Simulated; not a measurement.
# LaW6: a trial structure relaxed, part 3 of 3

The task: take a trial cell of LaW6 to zero force and stress.

DFT PBE, scalar-relativistic, plane waves, PAW. Earlier steps stand in the parts before.

**4. Relaxation on the finer mesh**

The end of the coarse run is made exact in the group found at a tolerance of 0.06 Å and reduced to its primitive cell.

Input file input.yaml:

```yaml
crystal:
  lattice:
    - [6.0779334652, 0.0, 0.0]
    - [0.0, 6.0779334652, 0.0]
    - [0.0, 0.0, 6.0779334652]
  atoms:
    - { symbol: La, position: [0.0, 0.0, 0.0] }
    - { symbol: W, position: [0.5, 0.5, 0.1985682421] }
    - { symbol: W, position: [0.5, 0.5, 0.8014317579] }
    - { symbol: W, position: [0.1985682421, 0.5, 0.5] }
    - { symbol: W, position: [0.8014317579, 0.5, 0.5] }
    - { symbol: W, position: [0.5, 0.1985682421, 0.5] }
    - { symbol: W, position: [0.5, 0.8014317579, 0.5] }
basis:
  ecutwfc: 420
kpoints:
  mp_grid: { grid: [6, 6, 6] }
hamiltonian:
  xc: pbe
scf:
  occupations: { method: gaussian, width: 0.1 }
output:
  forces: true
  stress: true
  eigenvalues: true
  write_density: true
  write_potential: true
  elf: true
  volumetric_format: npy
relax:
  adjacent_minimum: "off"
  f_tol: 0.01
  max_steps: 80
  cell: { stress_tol: 0.05 }
```

The run is started by

```console
dft run input.yaml --threads 1 --pin off --max-ram 2048MiB --backend cpu --events-out ev --progress --plain --runs-dir out
```

The program printed:

```text
Warning: RAYON_NUM_THREADS=1 ignored (pool sized by the plan → 1); use --threads N
Engine: dft, aarch64-unknown-linux-gnu
Pseudopotentials: kind: paw
Pseudopotential: La, paw, valence charge 11, recommended cutoff 420 eV (normal), La.paw
Pseudopotential: W, paw, valence charge 14, recommended cutoff 420 eV (normal), W.paw
Functional definition: PBE
  parameter kappa = 0.804
  parameter beta = 0.06672455060314922
  exchange = pbe_x(kappa = kappa, mu = beta*pi^2/3)
  correlation = pbe_c(beta = beta)
Crystal: 7 atoms, lattice volume = 224.527 Å³
Basis set: ecut = 420 eV, 4385 PW (Γ), exchange–correlation on 90×90×90 points (8 copies of the dense FFT grid, shifted against one another)
Bands: 57, of which v1, the nominal top of the filled ones, is band 48 counted from 1 (47 counted from 0)
Symmetry: 48 space group operations
Space group: Pm-3m (ITA 221), of the structure as read, at distance tolerance 6.1e-5 Å
k-points: 20 of 216
Non-local potential: La, projectors of the file, l = 0: 3, l = 1: 2, l = 2: 2, l = 3: 3
Non-local potential: W, projectors of the file, l = 0: 3, l = 1: 2, l = 2: 2, l = 3: 1
PAW form: soft (Blöchl's): semilocal exchange-correlation on the pseudo side does not see the compensation charge
PAW one-centre angular grid: La, 590 points (default); XC on 64 Gauss nodes
PAW one-centre angular grid: W, 590 points (default); XC on 64 Gauss nodes
Initial density: superposition of atomic densities (neutral atoms: chi_scale 0, normalization atom), corrected by the library's trained network
Initial wavefunctions: pseudopotential atomic-orbital guess
Functional: x = pbe(κ = 0.804, μ = 0.2195149727645171), c = pbe(β = 0.06672455060314922)
SCF iter   1: F=—  HF=-68543.852771 eV  |F-HF|=—  |Δ(HF+E_count)|=         —  Δρ=1.02e-2  dr2=2.60e-1  ethr=1.77e-3  ⟨swp⟩=6.6  Hψ=3899  notcnv=0
preconditioner: auto → LDOS  [metal: Δε(μ)=0.036 eV  Ē_g=2.544 eV  σ=0.100 eV  W_gap=0.20  n_scr=56 (ndim 8)  ℏωp=15.5 eV  f_vac=0.047  D(μ)=10.48/eV (n_scr^D=80)  β→1.0]
SCF iter   2: F=—  HF=-68543.842265 eV  |F-HF|=—  |Δ(HF+E_count)|=   1.05e-2  Δρ=1.01e-2  dr2=3.29e-1  ethr=2.74e-4  ⟨swp⟩=2.2  Hψ=2018  notcnv=0  defer=16
SCF iter   3: F=—  HF=-68543.812209 eV  |F-HF|=—  |Δ(HF+E_count)|=   3.01e-2  Δρ=2.29e-3  dr2=1.59e-2  ethr=2.74e-4  ⟨swp⟩=2.3  Hψ=2133  notcnv=0  defer=8
SCF iter   4: F=—  HF=-68543.811635 eV  |F-HF|=—  |Δ(HF+E_count)|=   5.74e-4  Δρ=8.29e-4  dr2=2.24e-3  ethr=1.67e-5  ⟨swp⟩=2.0  Hψ=1848  notcnv=0  defer=8
SCF iter   5: F=—  HF=-68543.811639 eV  |F-HF|=—  |Δ(HF+E_count)|=   4.17e-6  Δρ=4.95e-4  dr2=9.79e-4  ethr=2.35e-6  ⟨swp⟩=2.4  Hψ=1584  notcnv=0  defer=7
SCF iter   6: F=—  HF=-68543.811566 eV  |F-HF|=—  |Δ(HF+E_count)|=   7.31e-5  Δρ=1.39e-4  dr2=1.13e-4  ethr=1.03e-6  ⟨swp⟩=1.4  Hψ=1143  notcnv=0  defer=7
SCF iter   7: F=—  HF=-68543.811564 eV  |F-HF|=—  |Δ(HF+E_count)|=   2.21e-6  Δρ=5.51e-5  dr2=1.20e-5  ethr=1.19e-7  ⟨swp⟩=2.1  Hψ=1683  notcnv=0  defer=7
SCF iter   8: F=—  HF=-68543.811424 eV  |F-HF|=—  |Δ(HF+E_count)|=   1.40e-4  Δρ=2.05e-5  dr2=1.68e-6  ethr=1.26e-8  ⟨swp⟩=2.0  Hψ=1612  notcnv=0  defer=7
SCF iter   9: F=—  HF=-68543.811424 eV  |F-HF|=—  |Δ(HF+E_count)|=   6.28e-8  Δρ=7.92e-6  dr2=2.40e-7  ethr=1.77e-9  ⟨swp⟩=1.4  Hψ=1229  notcnv=0  defer=7
SCF iter  10: F=-68543.811424 eV  HF=-68543.811424 eV  |F-HF|=6.72e-9  |Δ(HF+E_count)|=   7.42e-9  Δρ=1.41e-6  dr2=8.37e-9  ethr=1.05e-10  ⟨swp⟩=12.2  Hψ=8068  notcnv=0
SCF 1 converged in 10 iterations: F = -68543.811424 eV  dr2 = 8.37e-9
relax step   1: F+E_penalty+E_count = -68543.81142422 eV  Δ(F+E_penalty+E_count) = +0.000e0 eV  max|allowed force component| = 9.794e-2 eV/Å  Δτ_max = 0.0000 Å  P = -0.273 GPa  Ω = 224.527 Å³  (10 SCF iters, dr2 threshold 1.00e-7 eV, accepted)
Crystal: 7 atoms, lattice volume = 223.347 Å³
Initial density: handed on by an earlier stage of this run
Initial wavefunctions: those handed on with the density
iter 1 solved again at ethr=1.21e-6 eV; its pass at ethr=3.10e-3 eV (dr2=1.15e-3 eV) is discarded
SCF iter   1: F=—  HF=-68543.814081 eV  |F-HF|=—  |Δ(HF+E_count)|=         —  Δρ=7.65e-4  dr2=1.34e-3  ethr=1.21e-6  ⟨swp⟩=2.3  Hψ=4968  notcnv=0
preconditioner: auto → LDOS  [metal: Δε(μ)=0.049 eV  Ē_g=2.325 eV  σ=0.100 eV  W_gap=0.26  n_scr=56 (ndim 8)  ℏωp=15.5 eV  f_vac=0.026  D(μ)=10.56/eV (n_scr^D=80)  β→1.0]
SCF iter   2: F=—  HF=-68543.813846 eV  |F-HF|=—  |Δ(HF+E_count)|=   2.35e-4  Δρ=4.98e-4  dr2=8.50e-4  ethr=1.21e-6  ⟨swp⟩=2.7  Hψ=2392  notcnv=0
SCF iter   3: F=—  HF=-68543.813753 eV  |F-HF|=—  |Δ(HF+E_count)|=   9.25e-5  Δρ=1.27e-4  dr2=6.99e-5  ethr=8.95e-7  ⟨swp⟩=2.5  Hψ=1733  notcnv=0
SCF iter   4: F=—  HF=-68543.813600 eV  |F-HF|=—  |Δ(HF+E_count)|=   1.53e-4  Δρ=5.36e-5  dr2=4.27e-6  ethr=7.36e-8  ⟨swp⟩=2.0  Hψ=1836  notcnv=0
SCF iter   5: F=-68543.813601 eV  HF=-68543.813601 eV  |F-HF|=3.99e-8  |Δ(HF+E_count)|=   8.83e-7  Δρ=1.26e-5  dr2=1.75e-7  ethr=6.31e-10  ⟨swp⟩=8.8  Hψ=8868  notcnv=0
SCF 2 converged in 5 iterations: F = -68543.813601 eV  dr2 = 1.75e-7
relax step   2: F+E_penalty+E_count = -68543.81360127 eV  Δ(F+E_penalty+E_count) = -2.177e-3 eV  max|allowed force component| = 1.934e-2 eV/Å  Δτ_max = 0.0033 Å  P = +0.057 GPa  Ω = 223.347 Å³  energy of the carried Pulay correction = +2.115e-4 eV  (5 SCF iters, dr2 threshold 5.99e-7 eV, accepted)
Crystal: 7 atoms, lattice volume = 223.518 Å³
iter 1 solved again at ethr=1.97e-7 eV; its pass at ethr=3.10e-3 eV (dr2=1.88e-4 eV) is discarded
SCF iter   1: F=—  HF=-68543.813743 eV  |F-HF|=—  |Δ(HF+E_count)|=         —  Δρ=2.05e-4  dr2=2.20e-4  ethr=1.97e-7  ⟨swp⟩=2.2  Hψ=4250  notcnv=0
preconditioner: auto → LDOS  [metal: Δε(μ)=0.049 eV  Ē_g=2.317 eV  σ=0.100 eV  W_gap=0.26  n_scr=56 (ndim 8)  ℏωp=15.5 eV  f_vac=0.027  D(μ)=10.58/eV (n_scr^D=80)  β→1.0]
SCF iter   2: F=—  HF=-68543.813744 eV  |F-HF|=—  |Δ(HF+E_count)|=   7.03e-7  Δρ=1.79e-4  dr2=2.17e-4  ethr=1.97e-7  ⟨swp⟩=2.6  Hψ=1854  notcnv=0
SCF iter   3: F=—  HF=-68543.813709 eV  |F-HF|=—  |Δ(HF+E_count)|=   3.47e-5  Δρ=3.03e-5  dr2=7.44e-7  ethr=1.97e-7  ⟨swp⟩=2.0  Hψ=1667  notcnv=0
SCF iter   4: F=—  HF=-68543.813574 eV  |F-HF|=—  |Δ(HF+E_count)|=   1.35e-4  Δρ=1.22e-5  dr2=1.34e-7  ethr=7.83e-10  ⟨swp⟩=2.0  Hψ=1933  notcnv=0
SCF iter   5: F=-68543.813574 eV  HF=-68543.813574 eV  |F-HF|=2.34e-9  |Δ(HF+E_count)|=   1.19e-7  Δρ=2.19e-6  dr2=6.62e-9  ethr=2.46e-11  ⟨swp⟩=7.3  Hψ=7781  notcnv=0
SCF 3 converged in 5 iterations: F = -68543.813574 eV  dr2 = 6.62e-9
relax step   3: F+E_penalty+E_count = -68543.81357407 eV  Δ(F+E_penalty+E_count) = +2.721e-5 eV  max|allowed force component| = 1.916e-2 eV/Å  Δτ_max = 0.0007 Å  P = -0.052 GPa  Ω = 223.518 Å³  energy of the carried Pulay correction = +1.807e-4 eV  (5 SCF iters, dr2 threshold 2.34e-8 eV, accepted)
[... 9 lines left out ...]
relax step   4: F+E_penalty+E_count = -68543.81362017 eV  Δ(F+E_penalty+E_count) = -4.610e-5 eV  max|allowed force component| = 4.337e-5 eV/Å  Δτ_max = 0.0003 Å  P = -0.000 GPa  Ω = 223.440 Å³  energy of the carried Pulay correction = +1.948e-4 eV  (5 SCF iters, dr2 threshold 2.29e-8 eV, accepted)
Initial wavefunctions: pseudopotential atomic-orbital guess (no wavefunctions were taken with the density)
iter 1 solved again at ethr=1.06e-6 eV; its pass at ethr=3.10e-3 eV (dr2=1.01e-3 eV) is discarded
SCF iter   1: F=—  HF=-68543.813565 eV  |F-HF|=—  |Δ(HF+E_count)|=         —  Δρ=9.40e-6  dr2=5.85e-8  ethr=1.06e-6  ⟨swp⟩=3.8  Hψ=7214  notcnv=0
eigensolver tolerance schedule: the retry pair's looser diagonalisation over-reported the residual by 17232.59 of it (diagonalisation noise at an unbounded share of the residual, at the tolerance the schedule requests for it); recorded, not acted on — ethr = c·dr2/N_el stays at c = 1.0e-1
preconditioner: auto → LDOS  [metal: Δε(μ)=0.050 eV  Ē_g=2.320 eV  σ=0.100 eV  W_gap=0.27  n_scr=56 (ndim 8)  ℏωp=15.5 eV  f_vac=0.027  D(μ)=10.56/eV (n_scr^D=80)  β→1.0]
SCF iter   2: F=—  HF=-68543.813432 eV  |F-HF|=—  |Δ(HF+E_count)|=   1.33e-4  Δρ=4.24e-6  dr2=4.47e-8  ethr=6.15e-11  ⟨swp⟩=4.0  Hψ=3309  notcnv=0
SCF iter   3: F=—  HF=-68543.813432 eV  |F-HF|=—  |Δ(HF+E_count)|=   1.05e-8  Δρ=8.72e-7  dr2=1.61e-9  ethr=4.70e-11  ⟨swp⟩=2.6  Hψ=1689  notcnv=0
SCF iter   4: F=—  HF=-68543.813432 eV  |F-HF|=—  |Δ(HF+E_count)|=  7.28e-11  Δρ=2.35e-7  dr2=2.85e-10  ethr=1.70e-12  ⟨swp⟩=2.0  Hψ=1537  notcnv=0
SCF iter   5: F=—  HF=-68543.813432 eV  |F-HF|=—  |Δ(HF+E_count)|=  1.46e-11  Δρ=1.73e-7  dr2=2.11e-10  ethr=1.00e-12  ⟨swp⟩=7.5  Hψ=6158  notcnv=0
SCF iter   6: F=-68543.813432 eV  HF=-68543.813432 eV  |F-HF|=2.91e-11  |Δ(HF+E_count)|=  2.91e-11  Δρ=7.22e-8  dr2=3.20e-11  ethr=1.00e-12  ⟨swp⟩=5.4  Hψ=5471  notcnv=0
SCF 5 converged in 6 iterations: F = -68543.813432 eV  dr2 = 3.20e-11
relax step   5: F+E_penalty+E_count = -68543.81343219 eV  Δ(F+E_penalty+E_count) = +1.880e-4 eV  max|allowed force component| = 6.766e-5 eV/Å  Δτ_max = 0.0000 Å  P = -0.000 GPa  Ω = 223.440 Å³  stress off target by 7.04e-5 GPa  SCF on the basis re-selected at this cell (its energy is not comparable with the rows above)  (6 SCF iters)
basis re-selected at this cell: Δ(F+E_penalty+E_count) = +1.880e-4 eV, ΔP = -0.000 GPa vs the last step (what re-selecting the basis moved, of the pressure what is left beyond the Pulay correction that the steps carried, after the strain that the cell walked since its last selection, with what the two solves' SCF thresholds leave and, on support functions, any second-order correction that the steps lacked; it is no measure of the basis error at this ecutwfc). This SCF's stress stands 7.04e-5 GPa from its target on what of the cell is left free (relax.cell.stress_tol is 5.00e-2 GPa) and its largest allowed force component is 6.77e-5 eV/Å (relax.f_tol is 1.00e-2 eV/Å): within both
SCF converged after 6 iterations
Free energy (F): -68543.813432 eV
Harris-Foulkes:  -68543.813432 eV  (|F-HF|=2.91e-11)
Internal energy: -68543.760642 eV  (E = F + TS)
E sigma→0 (E₀):  -68543.787037 eV
Entropy (-TS):   -0.052790 eV (-7.541 meV/atom)
Fermi energy:    9.438492 eV
--- Per-component energies (eV) ---
  E_band       = -1573.768698
  E_kinetic    = 2867.941367
  E_local      = -10889.835620  (includes V_loc(G=0)·N_el)
  E_nonlocal   = 122.426487
  E_hartree    = 4349.116998
  E_xc         = -1721.012181
  E_vxc        = -1554.034609  (∫ρ·V_xc dr)
  E_paw        = -56796.767999  (= ΣΔE_a)
  E_vpaw       = -818.500302  (= ΣTr[D̂ρ^β])
  E_aug_tail   = -0.000349  (compensation charges beyond the density's cutoff)
  E_ewald      = -6475.629344
  E_smearing   = -0.052790  (= −TS)
  E_closure    = 0.000000  (closes the sum)
  Σ components = -68543.813432   (vs F -68543.813432, Δ=0.00e0)
--- Forces (eV/Å), atoms counted from 1 ---
  atom   1  La    -0.00000000    -0.00000000     0.00000000
  atom   2  W     -0.00000000     0.00000000    -0.00006766
  atom   3  W      0.00000000    -0.00000000     0.00006766
  atom   4  W     -0.00006766     0.00000000    -0.00000000
  atom   5  W      0.00006766    -0.00000000     0.00000000
  atom   6  W      0.00000000    -0.00006766    -0.00000000
  atom   7  W     -0.00000000     0.00006766     0.00000000
  max |Σ_I F_I| component: 4.63e-17 eV/Å
--- Stress (GPa, compression-positive) ---
       -0.000070      -0.000000       0.000000
       -0.000000      -0.000070      -0.000000
        0.000000      -0.000000      -0.000070
  P = ⅓ Tr σ = -0.0001 GPa (-0.001 kbar)
--- Band table (eV; the first three rows and the last of 20) ---
  k-point 0: bands = ["-63.7977", "-63.6236", "-63.6236", "-63.5440", "-63.5440", "-63.5440", "-29.4371", "-28.3041", "-28.3041", "-28.3041", "-28.2790", "-28.2790", "-28.2415", "-28.2415", "-28.2415", "-27.9251", "-27.9251", "-27.9251", "-27.4407", "-27.4407", "-27.4407", "-27.1122", "-27.1122", "-27.1122", "-24.7645", "-8.2411", "-8.2411", "-8.2411", "2.5254", "5.2493", "6.4071", "6.4071", "6.4071", "7.0827", "7.0827", "7.6628", "7.6765", "7.6765", "7.6765", "8.6130", "8.6130", "8.6130", "9.0888", "9.0888", "9.0888", "9.2322", "9.2322", "9.8612", "9.8612", "9.8612", "9.9561", "9.9907", "9.9907", "9.9907", "10.2786", "10.2786", "10.2786"]
  k-point 1: bands = ["-63.7922", "-63.6390", "-63.6236", "-63.5440", "-63.5440", "-63.5341", "-29.4008", "-28.5364", "-28.3096", "-28.3096", "-28.2790", "-28.2459", "-28.2459", "-28.2415", "-28.0710", "-27.9251", "-27.9030", "-27.9030", "-27.4585", "-27.4585", "-27.4407", "-27.1249", "-27.1066", "-27.1066", "-24.7645", "-8.2418", "-8.2410", "-8.2410", "2.6646", "5.3576", "6.1229", "6.4582", "6.4582", "7.1893", "7.1953", "7.4831", "7.5094", "7.5094", "7.8310", "8.5807", "8.6398", "8.7061", "8.7061", "9.1013", "9.1013", "9.2009", "9.2351", "9.7919", "9.8524", "9.8524", "9.9371", "9.9619", "9.9800", "9.9800", "10.0654", "10.0654", "10.1711"]
  k-point 2: bands = ["-63.7789", "-63.6667", "-63.6236", "-63.5440", "-63.5440", "-63.5196", "-29.3047", "-28.7667", "-28.3214", "-28.3214", "-28.2790", "-28.2519", "-28.2519", "-28.2415", "-27.9251", "-27.9098", "-27.8570", "-27.8570", "-27.4970", "-27.4970", "-27.4407", "-27.1533", "-27.0964", "-27.0964", "-24.7645", "-8.2434", "-8.2410", "-8.2410", "3.0062", "5.5471", "5.6680", "6.6105", "6.6105", "7.1797", "7.1797", "7.2843", "7.3367", "7.4696", "7.9286", "7.9450", "8.5154", "8.8157", "8.8157", "9.1114", "9.1631", "9.1631", "9.2016", "9.3641", "9.8152", "9.8152", "9.9213", "9.9383", "9.9383", "9.9434", "9.9618", "9.9733", "9.9733"]
  k-point 19: bands = ["-63.6813", "-63.6813", "-63.6813", "-63.6630", "-63.4850", "-63.4850", "-28.8612", "-28.8612", "-28.8612", "-28.3965", "-28.3965", "-28.3965", "-28.2148", "-27.7593", "-27.7593", "-27.7593", "-27.7148", "-27.7148", "-27.7148", "-27.6136", "-27.6136", "-27.6136", "-26.9111", "-26.9111", "-24.7644", "-8.2433", "-8.2433", "-8.2433", "5.5799", "5.7521", "5.7521", "5.7521", "6.2238", "6.2238", "6.2238", "6.7151", "7.0081", "8.3071", "8.3071", "8.3071", "8.5776", "8.5776", "9.1211", "9.1211", "9.1211", "9.2904", "9.2904", "9.2904", "9.8551", "9.8551", "9.8551", "9.9214", "9.9214", "9.9214", "9.9596", "10.2934", "10.2934"]
--- Relaxed structure (4 steps of the walk, 4 accepted, 1 SCFs on fresh bases) ---
  F+E_penalty+E_count = -68543.81343219 eV   max|allowed force component| = 6.766e-5 eV/Å   (the final SCF, on the basis selected at the relaxed cell)
  cell:  # Å, volume = 223.4403 Å³
    - [6.0681153692432215, -3.41050094318573e-35, -8.82717891177483e-35]
    - [-5.817913373669775e-35, 6.0681153692432215, -6.018531076210112e-36]
    - [4.814824860968089e-35, -2.0061770254033706e-36, 6.0681153692432215]
  atoms:
    - { symbol: La, position: [8.282084411827164e-20, -2.5483336651775826e-21, -2.2935002986598313e-20] }
    - { symbol: W, position: [0.5, 0.5, 0.19797280142151757] }
    - { symbol: W, position: [0.5, 0.5, 0.8020271985784825] }
    - { symbol: W, position: [0.19797280142151757, 0.5, 0.5] }
    - { symbol: W, position: [0.8020271985784825, 0.5, 0.5] }
    - { symbol: W, position: [0.5, 0.19797280142151757, 0.5] }
    - { symbol: W, position: [0.5, 0.8020271985784825, 0.5] }
```

Run time: 1.7 min. Hardware: 1 thread of Arm Neoverse V1, shared host; peak memory 0.58 GiB.

The steps of the relaxation:

```
step  E - E(step 1) (eV/cell)  largest force component (eV/Å)  pressure (GPa)  volume (Å³)
   1                   0.0000                          0.0979           -0.27       224.53
   2                  -0.0022                          0.0193            0.06       223.35
   3                  -0.0022                          0.0192           -0.05       223.52
   4                  -0.0022                          0.0000            0.00       223.44
   5                  -0.0020                          0.0001            0.00       223.44
```

Step 1 is the start. Step 5 repeats the geometry before it on a plane-wave basis chosen anew for that cell, so its energy need not be comparable with the rows above.

|  | before | after | change |
| --- | --- | --- | --- |
| a (Å) | 6.078 | 6.068 | -0.2 % |
| b (Å) | 6.078 | 6.068 | -0.2 % |
| c (Å) | 6.078 | 6.068 | -0.2 % |
| volume (Å³/atom) | 32.08 | 31.92 | -0.5 % |
| shortest distance (Å) | 2.414 | 2.403 | -0.5 % |
| space group (0.01 Å) | Pm-3m | Pm-3m | same |

The run keeps the 48 symmetry operations of the start, so it could not have lowered the symmetry.

Density in a lattice plane of the grid's cell (edges 6.07 and 6.07 Å, at 0.500 of the third edge), which holds W.

Ten even steps from ' ' (0.02 e/Å³) to '@' (5.31 e/Å³):
```
                    ..::::::..                  
                  ..--++**++--..                
                  --##@@@@@@##--                
                ..==%%@@%%@@%%==..              
                ..--**@@@@@@**--..              
                  ..--++**++--..                
      ......................................    
  ....==****++::..              ..::++****==....
....==%%@@@@@@**::..          ..::**@@@@@@%%==..
..::++@@@@%%@@##--..          ..--##@@%%@@@@++::
....==%%@@@@@@**::..          ..::**@@@@@@%%==..
  ....==****++::..              ..::++****==....
      ......................................    
                  ..--++**++--..                
                ..--**@@@@@@**--..              
                ..==%%@@%%@@%%==..              
                  --##@@@@@@##--                
                  ..--++**++--..                
                    ..::::::..                  
                      ......                    
```
Columns run along the first of these edges and rows up along the second, over one cell in 24 and 20 even steps from the bottom left corner. Atoms in the plane (fractional): W at (0.50, 0.20), W at (0.50, 0.80), W at (0.20, 0.50), W at (0.80, 0.50).

ELF in the same plane.

Ten even steps from ' ' (0.05) to '@' (0.73):
```
      ..::----------==++++++==----------::..    
    ..::::--::::::==##%%%%%%##==::::::--::::..  
....::::--==--::--##@@##==##@@##--::--==--::::..
::::::--==++==----##@@==  ==@@##----==++==--::::
==----::--++**++==**@@##**##@@**==++**++--::----
++==::::::--==++====**%%@@%%**====++==--::::::==
++==::--++++======------==------======++++--::==
++==++%%@@@@%%**------::::::------**%%@@@@%%++==
++++##@@##++%%@@++::----------::++@@%%++##@@##++
++++##%%::  **@@**::::------::::**@@**  ::%%##++
++++##@@##++%%@@++::----------::++@@%%++##@@##++
++==++%%@@@@%%**------::::::------**%%@@@@%%++==
++==::--++++======------==------======++++--::==
++==::::::--==++====**%%@@%%**====++==--::::::==
==----::--++**++==**@@##**##@@**==++**++--::----
::::::--==++==----##@@==  ==@@##----==++==--::::
....::::--==--::--##@@##==##@@##--::--==--::::..
    ..::::--::::::==##%%%%%%##==::::::--::::..  
      ..::----------==++++++==----------::..    
      ..::--==++++++++++++++++++++++==--::..    
```
Columns run along the first of these edges and rows up along the second, over one cell in 24 and 20 even steps from the bottom left corner. Atoms in the plane (fractional): W at (0.50, 0.20), W at (0.50, 0.80), W at (0.20, 0.50), W at (0.80, 0.50).

Both are smooth fields of the valence electrons: close to the nuclei they are not physical.

The highest ELF values outside the cores: 0.64 between the atoms, 1.9 Å from W.

**5. Results**

This closing draws on all 3 parts. Changes of volume or cell count from the first structure of part 1.

```
                              quantity                                                                      value
symmetry at the end (tolerance 0.05 Å)                                                space group Pm-3m (No. 221)
                     conventional cell  a = 6.068 Å, b = 6.068 Å, c = 6.068 Å, α = 90.00°, β = 90.00°, γ = 90.00°
                                volume                                                              31.92 Å³/atom
              energy over the elements                                                              +2.18 eV/atom
                       gap on the mesh                                                               none (metal)
```

What this shows: The space group Pm-3m (No. 221) is kept, and the volume per atom grows by 72.6 % from the first guess. With a positive formation energy it can't be a ground state. No finished test with a distortion of lower symmetry is shown, so the end may be a saddle point. Spin-orbit coupling is left out for La, W. Where forces pass 15 eV/Å atoms stand far too close, the PAW spheres overlap strongly and those numbers are rough.
